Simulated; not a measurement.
# GaH2(OMe) (CH5GaO): geometry optimisation

The task: find the minimum of GaH2(OMe) (CH5GaO) nearest to the start.

Program: an electronic-structure code. Level of theory: RKS SPW92 (LDA)/def2-SVP. These are calculated values, not measurements.

### Step 1. Starting geometry

8 atoms, charge 0, spin multiplicity 1.

Atoms are counted from 1 here; the program's logs count them from 0.

Bond lengths: Ga1–H2 1.578 Å, Ga1–H3 1.567 Å, Ga1–O4 1.804 Å, O4–C5 1.409 Å, C5–H6 1.114 Å, C5–H7 1.114 Å, C5–H8 1.117 Å. Angles: H2–Ga1–H3 132.0°, H2–Ga1–O4 115.7°, H3–Ga1–O4 112.3°, Ga1–O4–C5 124.3°, O4–C5–H6 110.4°, O4–C5–H7 110.4°, O4–C5–H8 113.8°, H6–C5–H7 107.1°, H6–C5–H8 107.5°, H7–C5–H8 107.4°.

As a file:

```xyz
8
CH5GaO
Ga    0.58220    1.31702    0.73483
H     2.05130    0.77401    0.54184
H     0.02729    2.63256    1.37969
O    -0.73206    0.26565    0.08514
C    -0.51659   -0.97574   -0.54655
H    -0.94905   -0.96838   -1.57364
H    -1.02480   -1.79189    0.01689
H     0.56172   -1.25324   -0.63820
```

### Step 2. Relaxation

input.yaml

```yaml
crystal:
  periodic: [false, false, false]
  atoms:
    - { symbol: Ga, position_ang: [0.582201, 1.317023, 0.734831] }
    - { symbol: H, position_ang: [2.051304, 0.774009, 0.541844] }
    - { symbol: H, position_ang: [0.027288, 2.632562, 1.37969] }
    - { symbol: O, position_ang: [-0.732061, 0.265652, 0.085142] }
    - { symbol: C, position_ang: [-0.516592, -0.975737, -0.546552] }
    - { symbol: H, position_ang: [-0.949046, -0.968378, -1.573643] }
    - { symbol: H, position_ang: [-1.024805, -1.791893, 0.016886] }
    - { symbol: H, position_ang: [0.561721, -1.253238, -0.6382] }
basis:
  gaussian: { orbitals: def2-SVP }
hamiltonian:
  xc: lda
output:
  forces: true
relax:
  f_tol: 0.003
  max_steps: 120
```

The run is started by

```sh
$ dft run input.yaml --threads 1 --pin off --max-ram 2560MiB --backend cpu --events-out ev --progress --plain --runs-dir out
```

Standard output:

```text
Warning: RAYON_NUM_THREADS=1 ignored (pool sized by the plan → 1); use --threads N
The last accepted step is kept in <dir> (removed where the run ends without a failure and the disk answers)
Engine: dft, aarch64-unknown-linux-gnu
Functional definition: SPW92
  exchange = slater_x
  correlation = pw_c
946 factors; their error is unknown
mean field evaluation 1: about -55418.0245 eV, gradient 6.5e1 eV
mean field evaluation 2: about -55329.6932 eV, gradient 1.9e2 eV
mean field evaluation 4: about -55425.8445 eV, gradient 1.7e1 eV
mean field evaluation 8: about -55426.2980 eV, gradient 2.5e-1 eV
mean field evaluation 16: about -55426.2597 eV, gradient 3.8e-5 eV
mean field -55426.25965708 eV, -2036.8774731295 hartree, gradient 3.8e-5 eV, S^2 0.000000; 0 other end points of the search recorded, 0 dependent functions left out
the calculation of the forces begins
reference -55426.25969203 eV, -2036.8774744140 hartree; 25, 25 occupied and 60, 60 virtual orbitals, 946 factors
relax step   1: F+E_penalty+E_count = -55426.25965708 eV  Δ(F+E_penalty+E_count) = +0.000e0 eV  max|allowed force component| = 6.330e-1 eV/Å  Δτ_max = 0.0000 Å  (26 SCF iters, accepted)
these checks for a lower state are left out or cut short: starts, cluster_reference, orbital_swaps, neighbouring_geometries, increment
946 factors; their error is unknown
mean field -55426.27808005 eV, -2036.8781501613 hartree, gradient 1.3e-5 eV, S^2 0.000000; 0 other end points of the search recorded, 0 dependent functions left out
the calculation of the forces begins
reference -55426.27811485 eV, -2036.8781514402 hartree; 25, 25 occupied and 60, 60 virtual orbitals, 946 factors
relax step   2: F+E_penalty+E_count = -55426.27808005 eV  Δ(F+E_penalty+E_count) = -1.842e-2 eV  max|allowed force component| = 3.312e-1 eV/Å  Δτ_max = 0.0399 Å  (28 SCF iters, accepted)
these checks for a lower state are left out or cut short: starts, cluster_reference, orbital_swaps, neighbouring_geometries, increment
946 factors; their error is unknown
mean field -55426.28238428 eV, -2036.8783083386 hartree, gradient 1.3e-5 eV, S^2 0.000000; 0 other end points of the search recorded, 0 dependent functions left out
the calculation of the forces begins
reference -55426.28241897 eV, -2036.8783096134 hartree; 25, 25 occupied and 60, 60 virtual orbitals, 946 factors
relax step   3: F+E_penalty+E_count = -55426.28238428 eV  Δ(F+E_penalty+E_count) = -4.304e-3 eV  max|allowed force component| = 4.630e-2 eV/Å  Δτ_max = 0.0312 Å  (28 SCF iters, accepted)
these checks for a lower state are left out or cut short: starts, cluster_reference, orbital_swaps, neighbouring_geometries, increment
946 factors; their error is unknown
mean field evaluation 32: about -55426.3154 eV, gradient 5.8e-1 eV
mean field -55426.28265074 eV, -2036.8783181310 hartree, gradient 1.3e-5 eV, S^2 0.000000; 0 other end points of the search recorded, 0 dependent functions left out
the calculation of the forces begins
reference -55426.28268542 eV, -2036.8783194056 hartree; 25, 25 occupied and 60, 60 virtual orbitals, 946 factors
relax step   4: F+E_penalty+E_count = -55426.28265074 eV  Δ(F+E_penalty+E_count) = -2.665e-4 eV  max|allowed force component| = 1.829e-2 eV/Å  Δτ_max = 0.0068 Å  (29 SCF iters, accepted)
these checks for a lower state are left out or cut short: starts, cluster_reference, orbital_swaps, neighbouring_geometries, increment
946 factors; their error is unknown
mean field -55426.28266143 eV, -2036.8783185239 hartree, gradient 1.7e-5 eV, S^2 0.000000; 0 other end points of the search recorded, 0 dependent functions left out
the calculation of the forces begins
reference -55426.28269612 eV, -2036.8783197985 hartree; 25, 25 occupied and 60, 60 virtual orbitals, 946 factors
relax step   5: F+E_penalty+E_count = -55426.28266143 eV  Δ(F+E_penalty+E_count) = -1.069e-5 eV  max|allowed force component| = 1.923e-3 eV/Å  Δτ_max = 0.0027 Å  (23 SCF iters, accepted)
946 factors; their error is unknown
mean field -55426.28266143 eV, -2036.8783185239 hartree, gradient 1.6e-5 eV, S^2 0.000000; 1 other end points of the search recorded, 0 dependent functions left out
the calculation of the forces begins
reference -55426.28269612 eV, -2036.8783197985 hartree; 25, 25 occupied and 60, 60 virtual orbitals, 946 factors
Total energy: -55426.28269612 eV, -2036.8783197985 hartree
Atom 0 at     0.565395     1.305826     0.719941 Å, force     0.000535    -0.000084    -0.000093 eV/Å
Atom 1 at     2.009205     0.733657     0.507361 Å, force     0.000491     0.000121    -0.000094 eV/Å
Atom 2 at     0.026465     2.610372     1.372057 Å, force    -0.000345    -0.000055     0.000005 eV/Å
Atom 3 at    -0.726762     0.264918     0.094767 Å, force     0.000337    -0.000974    -0.000346 eV/Å
Atom 4 at    -0.507224    -0.954288    -0.531855 Å, force     0.000280     0.001923     0.001112 eV/Å
Atom 5 at    -0.925355    -0.949582    -1.567159 Å, force    -0.000861    -0.000458    -0.001187 eV/Å
Atom 6 at    -1.018163    -1.781049     0.017824 Å, force    -0.001150    -0.001186    -0.000027 eV/Å
Atom 7 at     0.576448    -1.229853    -0.612937 Å, force     0.000712     0.000713     0.000630 eV/Å
Dipole moment:     0.190779    -0.086924    -0.033939 e Å
```

Run time: 8.6 s. Hardware: 1 thread of Arm Neoverse V2, shared host; peak memory 0.12 GiB.

Relaxation path:

```
step  energy from step 1 (eV)  largest force component (eV/Å)
   1                   0.0000                          0.6330
   2                  -0.0184                          0.3312
   3                  -0.0227                          0.0463
   4                  -0.0230                          0.0183
   5                  -0.0230                          0.0019
```

Bond lengths before and after, largest changes first:

```
  bond  before (Å)  after (Å)  change (Å)
Ga1–O4       1.804      1.773      -0.031
 O4–C5       1.409      1.388      -0.021
Ga1–H3       1.567      1.555      -0.012
Ga1–H2       1.578      1.568      -0.011
 C5–H8       1.117      1.121      +0.004
 C5–H7       1.114      1.117      +0.002
 C5–H6       1.114      1.117      +0.002
```

### Step 3. Outcome

```
             quantity      value
        energy gained  0.0230 eV
root mean square move    0.034 Å
        dipole moment     1.02 D
```

Bond lengths: Ga1–H2 1.568 Å, Ga1–H3 1.555 Å, Ga1–O4 1.773 Å, O4–C5 1.388 Å, C5–H6 1.117 Å, C5–H7 1.117 Å, C5–H8 1.121 Å. Angles: H2–Ga1–H3 133.0°, H2–Ga1–O4 114.2°, H3–Ga1–O4 112.8°, Ga1–O4–C5 124.0°, O4–C5–H6 110.8°, O4–C5–H7 110.8°, O4–C5–H8 113.7°, H6–C5–H7 106.8°, H6–C5–H8 107.2°, H7–C5–H8 107.2°. No frequencies were computed here.
